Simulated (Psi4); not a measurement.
# DSD-PBEP86/cc-pVDZ (density fitting for correlation) run of C2H8BN (SMILES BN(C)C)

Aim: the vertical ionisation energy of C2H8BN at DSD-PBEP86/cc-pVDZ (density fitting for correlation), from 2 runs. 

Program for the calculation: Psi4 1.11.

1 further run of the same task is left out (set aside as unsound or not needed).

**1. Starting point**

C2H8BN has 12 atoms, charge 0, and is taken as a singlet. As SMILES, `BN(C)C`. Geometry: relaxed at PBE0-D4/def2-TZVP.

Bond lengths: B1–N2 1.385 Å, N2–C3 1.445 Å, N2–C4 1.445 Å, B1–H5 1.198 Å, B1–H6 1.198 Å, C3–H7 1.096 Å, C3–H8 1.088 Å, C3–H9 1.096 Å, C4–H10 1.096 Å, C4–H11 1.088 Å, C4–H12 1.096 Å. Some angles: B1–N2–C3 123.4°, B1–N2–C4 123.4°, C3–N2–C4 113.1°, N2–B1–H5 118.9°, N2–B1–H6 118.9°, N2–C3–H7 110.9°, N2–C3–H8 109.9°, N2–C3–H9 110.9°, N2–C4–H10 110.9°, N2–C4–H11 109.9°.

**2. A single-point energy at DSD-PBEP86/cc-pVDZ (density fitting for correlation)**

Contents of c2h8bn.in:

```
memory 1.6 GB

molecule system {
  0 1
  B     -0.114400     1.570600     0.019700
  N     -0.008500     0.190000     0.004900
  C     -0.578000    -0.663300     1.022900
  C      0.682700    -0.544600    -1.030100
  H      0.389000     2.200100    -0.866100
  H     -0.706400     2.097000     0.918000
  H     -1.301000    -1.362400     0.586800
  H     -1.083500    -0.057600     1.772800
  H      0.201000    -1.257500     1.514800
  H      0.002400    -1.239300    -1.536500
  H      1.089600     0.147000    -1.765500
  H      1.504000    -1.135200    -0.607700
  units angstrom
  symmetry c1
}

set basis cc-pVDZ
set reference rks
set puream true
set e_convergence 1e-09
set d_convergence 1e-08
set scf_type pk
set dft_radial_points 99
set dft_spherical_points 590
set num_frozen_docc 4

E, wfn = energy("dsd-pbep86", return_wfn=True)
print_variables()
```

On the command line:

```console
$ psi4 -n 1 c2h8bn.in c2h8bn.out
```

c2h8bn.out, shortened:

```text
[...]
  Running in c1 symmetry.
[...]
  Nuclear repulsion =  121.933460958347425
[...]
  Multiplicity = 1
[...]
  Nalpha       = 16
  Nbeta        = 16
[...]
    Number of basis functions: 96
[...]
   @RKS iter   1:  -159.88448434769703   -5.93663e-01   4.39548e-03 ADIIS/DIIS
[...]
   @RKS iter  10:  -159.99157156887884   -3.69482e-11   7.18953e-09 DIIS
[...]
    Orbital Energies [Eh]
    ---------------------
    Doubly Occupied:
       1A    -15.136876     2A    -10.889483     3A    -10.889464
       4A     -7.277007     5A     -1.124343     6A     -0.884311
       7A     -0.805698     8A     -0.645769     9A     -0.576711
      10A     -0.576224    11A     -0.527048    12A     -0.498885
      13A     -0.475453    14A     -0.467528    15A     -0.406107
      16A     -0.341234
[...]
  @RKS Final Energy:  -159.99157156887884
   => Energetics <=
    Nuclear Repulsion Energy =            121.9334609583474247
    One-Electron Energy =                -455.7319407781560017
    Two-Electron Energy =                 180.8989657656732390
    DFT Exchange-Correlation Energy =      -7.0920575147435132
    Empirical Dispersion Energy =           0.0000000000000000
    VV10 Nonlocal Energy =                  0.0000000000000000
    Total Energy =                       -159.9915715688788396
[...]
 Multipole Moments:
 ------------------------------------------------------------------------------------
     Multipole            Electronic (a.u.)      Nuclear  (a.u.)        Total (a.u.)
 ------------------------------------------------------------------------------------
 L = 1.  Multiply by 2.5417464519 to convert [e a0] to [Debye]
 Dipole X            :         -0.1437827            0.2012852            0.0575025
 Dipole Y            :          1.8736199           -2.6236163           -0.7499963
 Dipole Z            :          0.0199303           -0.0279823           -0.0080520
 Magnitude           :                                                    0.7522405
[...]
```

It took 25 s on 1 thread of AMD EPYC 9R45 (Zen 5), shared host; peak memory 0.85 GiB.

**3. The doublet cation**

Contents of job.in:

```
memory 1600 mb

molecule geom {
  1 2
  B
  N 1 r2
  C 2 r3 1 a3
  C 2 r4 1 a4 3 d4
  H 1 r5 2 a5 4 d5
  H 1 r6 5 a6 2 d6
  H 3 r7 2 a7 1 d7
  H 3 r8 7 a8 2 d8
  H 3 r9 8 a9 7 d9
  H 4 r10 2 a10 1 d10
  H 4 r11 10 a11 2 d11
  H 4 r12 11 a12 10 d12

  r2 = 1.384735
  r3 = 1.44526
  a3 = 123.43471
  r4 = 1.445206
  a4 = 123.43664
  d4 = 179.99648
  r5 = 1.197632
  a5 = 118.947
  d5 = -0.00067
  r6 = 1.197708
  a6 = 122.10532
  d6 = 179.9937
  r7 = 1.096199
  a7 = 110.86762
  d7 = 120.29757
  r8 = 1.088463
  a8 = 108.8244
  d8 = 120.93628
  r9 = 1.096303
  a9 = 108.81322
  d9 = -116.91409
  r10 = 1.096292
  a10 = 110.86218
  d10 = -120.26743
  r11 = 1.088435
  a11 = 108.81626
  d11 = -120.92453
  r12 = 1.09625
  a12 = 108.8192
  d12 = 116.91297
  symmetry c1
}

set {
  basis                cc-pVDZ
  reference            uks
  puream               true
  e_convergence        1e-09
  d_convergence        1e-08
  scf_type             pk
  dft_radial_points    99
  dft_spherical_points 590
  num_frozen_docc      4
  maxiter              100
}

energy_value, wavefunction = energy("dsd-pbep86", return_wfn=True)
```

On the command line:

```console
$ psi4 job.in job.out -n 1
```

job.out, shortened:

```text
[...]
  Running in c1 symmetry.
[...]
  Nuclear repulsion =  121.933446262082626
[...]
  Multiplicity = 2
[...]
  Nalpha       = 16
  Nbeta        = 15
[...]
    Number of basis functions: 96
[...]
   @UKS iter   1:  -159.59044898480471   -2.99629e-01   3.01744e-03 ADIIS/DIIS
[...]
   @UKS iter  13:  -159.66510004391037   -1.13403e-11   6.66984e-09 DIIS
[...]
   @S^2 Observed:                7.588547420E-01
[...]
    Orbital Energies [Eh]
    ---------------------
    Alpha Occupied:
       1A    -15.490688     2A    -11.118710     3A    -11.118690
       4A     -7.545371     5A     -1.452777     6A     -1.134328
       7A     -1.079451     8A     -0.908515     9A     -0.873634
      10A     -0.844434    11A     -0.755217    12A     -0.733929
      13A     -0.720805    14A     -0.707517    15A     -0.666168
      16A     -0.639336
    Alpha Virtual:
      17A     -0.147048    18A     -0.055545    19A     -0.001839
      20A      0.004199    21A      0.011044    22A      0.014419
      23A      0.034550    24A      0.054355    25A      0.062855
[...]
  @UKS Final Energy:  -159.66510004391037
   => Energetics <=
    Nuclear Repulsion Energy =            121.9334462620826258
    One-Electron Energy =                -447.5519173603468062
    Two-Electron Energy =                 172.9554031484474308
    DFT Exchange-Correlation Energy =      -7.0020320940936127
    Empirical Dispersion Energy =           0.0000000000000000
    VV10 Nonlocal Energy =                  0.0000000000000000
    Total Energy =                       -159.6651000439103711
[...]
 Multipole Moments:
 ------------------------------------------------------------------------------------
     Multipole            Electronic (a.u.)      Nuclear  (a.u.)        Total (a.u.)
 ------------------------------------------------------------------------------------
 L = 1.  Multiply by 2.5417464519 to convert [e a0] to [Debye]
 Dipole X            :          0.0002200           -0.0001084            0.0001116
 Dipole Y            :          0.0001199           -0.0001018            0.0000181
 Dipole Z            :         -2.1130239            2.6314760            0.5184521
 Magnitude           :                                                    0.5184521
[...]
```

Wall time 44 s (1 thread of AMD EPYC 9R45 (Zen 5), shared host); peak memory 0.86 GiB.

**4. Results**

Level: DSD-PBEP86/cc-pVDZ (density fitting for correlation), 4 core orbitals frozen.

```
                                                                quantity          value
                                            singlet C2H8BN: total energy  -160.28560 Eh
                       singlet C2H8BN: HOMO energy (SCF part's orbitals)       -9.29 eV
                       singlet C2H8BN: LUMO energy (SCF part's orbitals)        2.62 eV
                     singlet C2H8BN: HOMO–LUMO gap (SCF part's orbitals)       11.91 eV
                                            doublet cation: total energy  -159.93299 Eh
doublet cation: HOMO energy (SCF part's orbitals) (highest over α and β)      -17.38 eV
 doublet cation: LUMO energy (SCF part's orbitals) (lowest over α and β)       -8.63 eV
                                                    doublet cation: ⟨S²⟩          0.759
                      vertical ionisation energy (to the doublet cation)       9.595 eV
```

What this shows: The vertical ionisation energy comes to 9.60 eV (221 kcal/mol). The negative HOMO energy of the first species, 9.29 eV, lies 0.31 eV below that difference.
